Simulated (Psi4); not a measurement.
**M06-L/def2-SVP (core potential) run of HfN4H8 (SMILES N[Hf](N)(N)N)**

What is the vertical ionisation energy of HfN4H8 at M06-L/def2-SVP (core potential)? 

The calculation is run with Psi4 1.11.

4 further runs of the same task are left out: 4 that didn't finish. Runs told in other sessions of the task aren't counted.

### 1 The molecule

The species is HfN4H8 (13 atoms), meant as a singlet with charge 0. SMILES: `N[Hf](N)(N)N`. The coordinates come from a PBE0-D4/def2-TZVP relaxation. This is one conformer, not always the lowest.

Bond lengths: N1–Hf2 2.048 Å, Hf2–N3 2.048 Å, Hf2–N4 2.048 Å, Hf2–N5 2.048 Å, N1–H6 1.010 Å, N1–H7 1.011 Å, N3–H8 1.011 Å, N3–H9 1.010 Å, N4–H10 1.010 Å, N4–H11 1.011 Å, N5–H12 1.010 Å, N5–H13 1.011 Å. Some angles: N1–Hf2–N3 108.5°, N1–Hf2–N4 109.9°, N1–Hf2–N5 109.9°, N3–Hf2–N4 110.0°, N3–Hf2–N5 110.0°, N4–Hf2–N5 108.5°, Hf2–N1–H6 127.0°, Hf2–N1–H7 124.3°, Hf2–N3–H8 124.3°, Hf2–N3–H9 127.0°.

### 2 Energy and gradient at M06-L/def2-SVP (core potential)

The input, h8hfn4.xyz:

```xyz
13
H8HfN4
N     -1.892290     0.539860    -0.567300
Hf     0.000170    -0.000190     0.000180
N     -0.092830    -1.827950     0.920030
N      1.218200    -0.104950    -1.643110
N      0.766900     1.394050     1.289870
H     -2.332080     1.439560    -0.439190
H     -2.571790    -0.096310    -0.961490
H     -0.819050    -2.103730     1.566890
H      0.512350    -2.620290     0.761180
H      0.933270    -0.115740    -2.611560
H      2.228090    -0.081500    -1.605960
H      0.882860     1.300200     2.288380
H      1.166170     2.276990     1.002090
```

The input, h8hfn4.py:

```python
import psi4

psi4.set_memory('2200 MB')
psi4.set_num_threads(1)
psi4.core.set_output_file('psi4.out', False)

with open('h8hfn4.xyz') as f:
    atoms = ''.join(f.readlines()[2:])
molecule = psi4.geometry('0 1\n' + atoms + 'symmetry c1')

psi4.set_options({
    'basis': 'def2-SVP',
    'reference': 'rks',
    'puream': True,
    'e_convergence': 1e-09,
    'd_convergence': 1e-08,
    'scf_type': 'pk',
    'dft_radial_points': 99,
    'dft_spherical_points': 590,
})

E, wfn = psi4.gradient('m06-l', return_wfn=True)
print('gradient / Eh bohr^-1')
print(E.np.round(6))
print(f'energy = {wfn.energy():.10f} Eh')
```

Run with:

```sh
$ python h8hfn4.py
```

psi4.out:

```text
[...]
    !!!  WARNING: ECP capability is in beta. Please check occupations closely.  !!!
[...]
  Running in c1 symmetry.
[...]
  Nuclear repulsion =  208.064739135954852
[...]
  Multiplicity = 1
[...]
  Nalpha       = 24
  Nbeta        = 24
[...]
    Number of basis functions: 128
[...]
   @RKS iter   1:  -270.65324567385818   -2.36413e-01   1.27376e-02 DIIS/ADIIS
[...]
   @RKS iter  13:  -271.82492524353040   -3.86535e-12   3.82307e-09 DIIS
[...]
    Orbital Energies [Eh]
    ---------------------
    Doubly Occupied:
       1A    -14.125134     2A    -14.125075     3A    -14.125058
       4A    -14.125040     5A     -2.364239     6A     -1.228153
       7A     -1.228143     8A     -1.227855     9A     -0.757259
      10A     -0.748216    11A     -0.748206    12A     -0.747922
      13A     -0.415740    14A     -0.413558    15A     -0.410249
      16A     -0.410235    17A     -0.332805    18A     -0.306648
      19A     -0.306156    20A     -0.306130    21A     -0.218987
      22A     -0.206982    23A     -0.195754    24A     -0.195711
[...]
  @RKS Final Energy:  -271.82492524353040
   => Energetics <=
    Nuclear Repulsion Energy =            208.0647391359548521
    One-Electron Energy =                -797.3100410089950856
    Two-Electron Energy =                 354.1287963373402476
    DFT Exchange-Correlation Energy =     -36.7084197078304157
    Empirical Dispersion Energy =           0.0000000000000000
    VV10 Nonlocal Energy =                  0.0000000000000000
    Total Energy =                       -271.8249252435304015
[...]
 Multipole Moments:
 ------------------------------------------------------------------------------------
     Multipole            Electronic (a.u.)      Nuclear  (a.u.)        Total (a.u.)
 ------------------------------------------------------------------------------------
 L = 1.  Multiply by 2.5417464519 to convert [e a0] to [Debye]
 Dipole X            :          0.0084618           -0.0079493            0.0005125
 Dipole Y            :         -0.0176180            0.0152611           -0.0023569
 Dipole Z            :          0.0129693           -0.0115348            0.0014346
 Magnitude           :                                                    0.0028064
[...]
  -Total Gradient:
     Atom            X                  Y                   Z
    ------   -----------------  -----------------  -----------------
       1       -0.005113884548     0.000701536478    -0.001038158895
       2       -0.000009671327     0.000000912115     0.000010557088
       3       -0.001024731717    -0.004680104238     0.002117621771
       4        0.003537881235     0.000416123333    -0.003915691068
       5        0.002629477113     0.003595907355     0.002762214458
       6        0.004976565906    -0.004713513451     0.000250242809
       7        0.005530337063     0.002184152950     0.002439837160
       8        0.003422464504     0.003611888011    -0.004026012925
       9       -0.002400234883     0.006393083405    -0.000702169992
      10       -0.000717960432     0.000082963718     0.006855426057
      11       -0.006126102975    -0.000057649450     0.001952703477
      12       -0.001852493290    -0.001782880734    -0.006370320127
[...]
```

The script printed:

```text
gradient / Eh bohr^-1
[[-5.114e-03  7.020e-04 -1.038e-03]
 [-1.000e-05  1.000e-06  1.100e-05]
 [-1.025e-03 -4.680e-03  2.118e-03]
 [ 3.538e-03  4.160e-04 -3.916e-03]
 [ 2.629e-03  3.596e-03  2.762e-03]
 [ 4.977e-03 -4.714e-03  2.500e-04]
 [ 5.530e-03  2.184e-03  2.440e-03]
 [ 3.422e-03  3.612e-03 -4.026e-03]
 [-2.400e-03  6.393e-03 -7.020e-04]
 [-7.180e-04  8.300e-05  6.855e-03]
 [-6.126e-03 -5.800e-05  1.953e-03]
 [-1.852e-03 -1.783e-03 -6.370e-03]
 [-2.854e-03 -5.743e-03 -3.610e-04]]
energy = -271.8249252435 Eh
```

It took 71 s on 1 thread of Intel Xeon 6975P-C (Granite Rapids), shared host; peak memory 0.95 GiB.

### 3 The doublet cation: a single-point energy at UM06-L/def2-SVP (core potential)

The input, h8hfn4_ase.py:

```python
import numpy as np
from ase.calculators.psi4 import Psi4
from ase import Atoms

atoms = Atoms(['N', 'Hf', 'N', 'N', 'N', 'H', 'H', 'H', 'H', 'H', 'H', 'H', 'H'], positions=[
    [-1.892290, 0.539860, -0.567300],
    [0.000170, -0.000190, 0.000180],
    [-0.092830, -1.827950, 0.920030],
    [1.218200, -0.104950, -1.643110],
    [0.766900, 1.394050, 1.289870],
    [-2.332080, 1.439560, -0.439190],
    [-2.571790, -0.096310, -0.961490],
    [-0.819050, -2.103730, 1.566890],
    [0.512350, -2.620290, 0.761180],
    [0.933270, -0.115740, -2.611560],
    [2.228090, -0.081500, -1.605960],
    [0.882860, 1.300200, 2.288380],
    [1.166170, 2.276990, 1.002090],
])
calc = Psi4(atoms=atoms, method='m06-l', basis='def2-SVP', memory='2200MB', num_threads=1, charge=1, multiplicity=2, label='calc', reference='uks')
calc.psi4.set_options({'puream': True, 'e_convergence': 1e-09, 'd_convergence': 1e-08, 'scf_type': 'pk', 'dft_radial_points': 99, 'dft_spherical_points': 590, 'maxiter': 100})
atoms.calc = calc

print(f'energy: {atoms.get_potential_energy():.6f} eV')
```

Run with:

```sh
$ python h8hfn4_ase.py
```

calc.dat:

```text
[...]
    !!!  WARNING: ECP capability is in beta. Please check occupations closely.  !!!
[...]
  Running in c1 symmetry.
[...]
  Nuclear repulsion =  208.064739135954852
[...]
  Multiplicity = 2
[...]
  Nalpha       = 24
  Nbeta        = 23
[...]
    Number of basis functions: 128
[...]
   @UKS iter   1:  -270.55833504585991   -1.41502e-01   1.13835e-02 DIIS/ADIIS
[...]
   @UKS iter  57:  -271.53446790520434   -8.52651e-13   4.02306e-09 DIIS
[...]
   @S^2 Observed:                7.617973153E-01
[...]
    Orbital Energies [Eh]
    ---------------------
    Alpha Occupied:
       1A    -14.343641     2A    -14.343600     3A    -14.343433
       4A    -14.343121     5A     -2.574117     6A     -1.438929
       7A     -1.437323     8A     -1.436978     9A     -0.970653
      10A     -0.961436    11A     -0.961377    12A     -0.961049
      13A     -0.618440    14A     -0.616385    15A     -0.613027
      16A     -0.612886    17A     -0.542768    18A     -0.518996
      19A     -0.518517    20A     -0.517570    21A     -0.437620
      22A     -0.427780    23A     -0.417923    24A     -0.416474
    Alpha Virtual:
      25A     -0.194963    26A     -0.186980    27A     -0.146712
[...]
  @UKS Final Energy:  -271.53446790520434
   => Energetics <=
    Nuclear Repulsion Energy =            208.0647391359548521
    One-Electron Energy =                -787.3457987079848408
    Two-Electron Energy =                 344.1299185419707101
    DFT Exchange-Correlation Energy =     -36.3833268751450376
    Empirical Dispersion Energy =           0.0000000000000000
    VV10 Nonlocal Energy =                  0.0000000000000000
    Total Energy =                       -271.5344679052043375
  UHF NO Occupations:
  HONO-2 :   22  A 1.9981610
  HONO-1 :   23  A 1.9976782
[...]
 Multipole Moments:
 ------------------------------------------------------------------------------------
     Multipole            Electronic (a.u.)      Nuclear  (a.u.)        Total (a.u.)
 ------------------------------------------------------------------------------------
 L = 1.  Multiply by 2.5417464519 to convert [e a0] to [Debye]
 Dipole X            :         -0.0329809           -0.0079493           -0.0409301
 Dipole Y            :         -0.0464653            0.0152611           -0.0312042
 Dipole Z            :          0.0212240           -0.0115348            0.0096892
 Magnitude           :                                                    0.0523723
[...]
```

Standard output:

```text
energy: -7388.829225 eV
```

Wall time 5.1 min (1 thread of Intel Xeon 6975P-C (Granite Rapids), shared host); peak memory 0.97 GiB.

### 4 Results

Level: M06-L/def2-SVP (core potential).

| quantity | value |
| --- | --- |
| singlet HfN4H8: total energy | -271.82493 Eh |
| singlet HfN4H8: dipole moment | 0.01 D |
| singlet HfN4H8: HOMO energy | -5.33 eV |
| singlet HfN4H8: LUMO energy | 0.20 eV |
| singlet HfN4H8: HOMO–LUMO gap | 5.52 eV |
| singlet HfN4H8: largest force on an atom | 0.354 eV/Å |
| doublet cation: total energy | -271.53447 Eh |
| doublet cation: HOMO energy (highest over α and β) | -10.50 eV |
| doublet cation: LUMO energy (lowest over α and β) | -10.47 eV |
| doublet cation: ⟨S²⟩ | 0.762 |
| vertical ionisation energy (to the doublet cation) | 7.904 eV |

**Reading.** Removing an electron at fixed nuclei costs 7.90 eV (182 kcal/mol). The largest force (singlet HfN4H8) is 0.35 eV/Å: the shape isn't a stationary point for this species at this level. −ε(HOMO) before ionisation, 5.33 eV, is 2.58 eV below this ionisation energy.
